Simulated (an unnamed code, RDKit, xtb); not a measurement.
# Isomers of C5H9BO2, a sample narrowed down

Which of a sample of isomers of C5H9BO2 is the most stable in the gas at 298.15 K, and what are its properties? The sample is small against all isomers, and the most stable one of this formula need not be in it.

The funnel: GFN2-xTB relaxations, single points with a density functional, relaxations at B3LYP/def2-SVP, harmonic vibrations (at GFN2-xTB), and a last energy at a higher level. All values are calculated.

### Step 1. Candidates

Isomers were taken from a list of plausible structures; this is a sample, not all of them. That gives 14 candidates.

```tsv
label	SMILES	spin
c184	C=C/C=C(/C)B(O)O	singlet
c191	CO[C@@H]1C=CBOC1	singlet
c260	CB(C)[C@@H]1COC1=O	singlet
c430	C#C[C@H](CC)B(O)O	singlet
c440	CCCC#CB(O)O	singlet
c441	C=C/C(C)=C/B(O)O	singlet
c475	C=C1CB(O)O[C@@H]1C	singlet
c567	CCC1=CC=[O+][BH2-]O1	singlet
c592	C#CB(OC)OCC	singlet
c594	C=C1CC(B(O)O)C1	singlet
c628	C=CCB1OCCO1	singlet
c695	CB(C)[C@@H]1CC(=O)O1	singlet
c723	C=CC(=C)CB(O)O	singlet
c809	CB(C)/C=C/C(=O)O	singlet
```

Candidates are built by distance geometry, with a force field where one applies, in up to four conformers (letters a to d).

**Question.** With final energies at CCSD(T)/def2-SVP + MP2/def2-TZVPP - MP2/def2-SVP, which structure will this search put lowest in free energy, and by what margin?

| quantity | value |
| --- | --- |
| lowest structure found | C=C1CB(O)O[C@@H]1C, singlet |
| next finalist | C=C/C(C)=C/B(O)O, singlet, 3.6 kcal/mol higher in G |
| share at equilibrium, among the finalists | 99.7 % |

The search ends on `C=C1CB(O)O[C@@H]1C`. Among the finalists first place is clear (3.6 kcal/mol); structures outside the list aren't covered. GFN2-xTB, HF/STO-3G, r2SCAN-D4/def2-SVP, B3LYP/def2-SVP, HF/def2-SVP and MP2/def2-SVP already put its bonding pattern lowest among the structures in one piece. 3 minima inside the window were never screened. The search is not exhaustive (a finite list of starts, one conformer a finalist), so a lower isomer can't be ruled out. Only 14 drawn patterns were tried, so whole families of isomers are missing, and the result ranks this sample alone. The lowest isomer need not be the one that is made and kept in a bottle, which depends on barriers.

One program was a development build of the unnamed code.
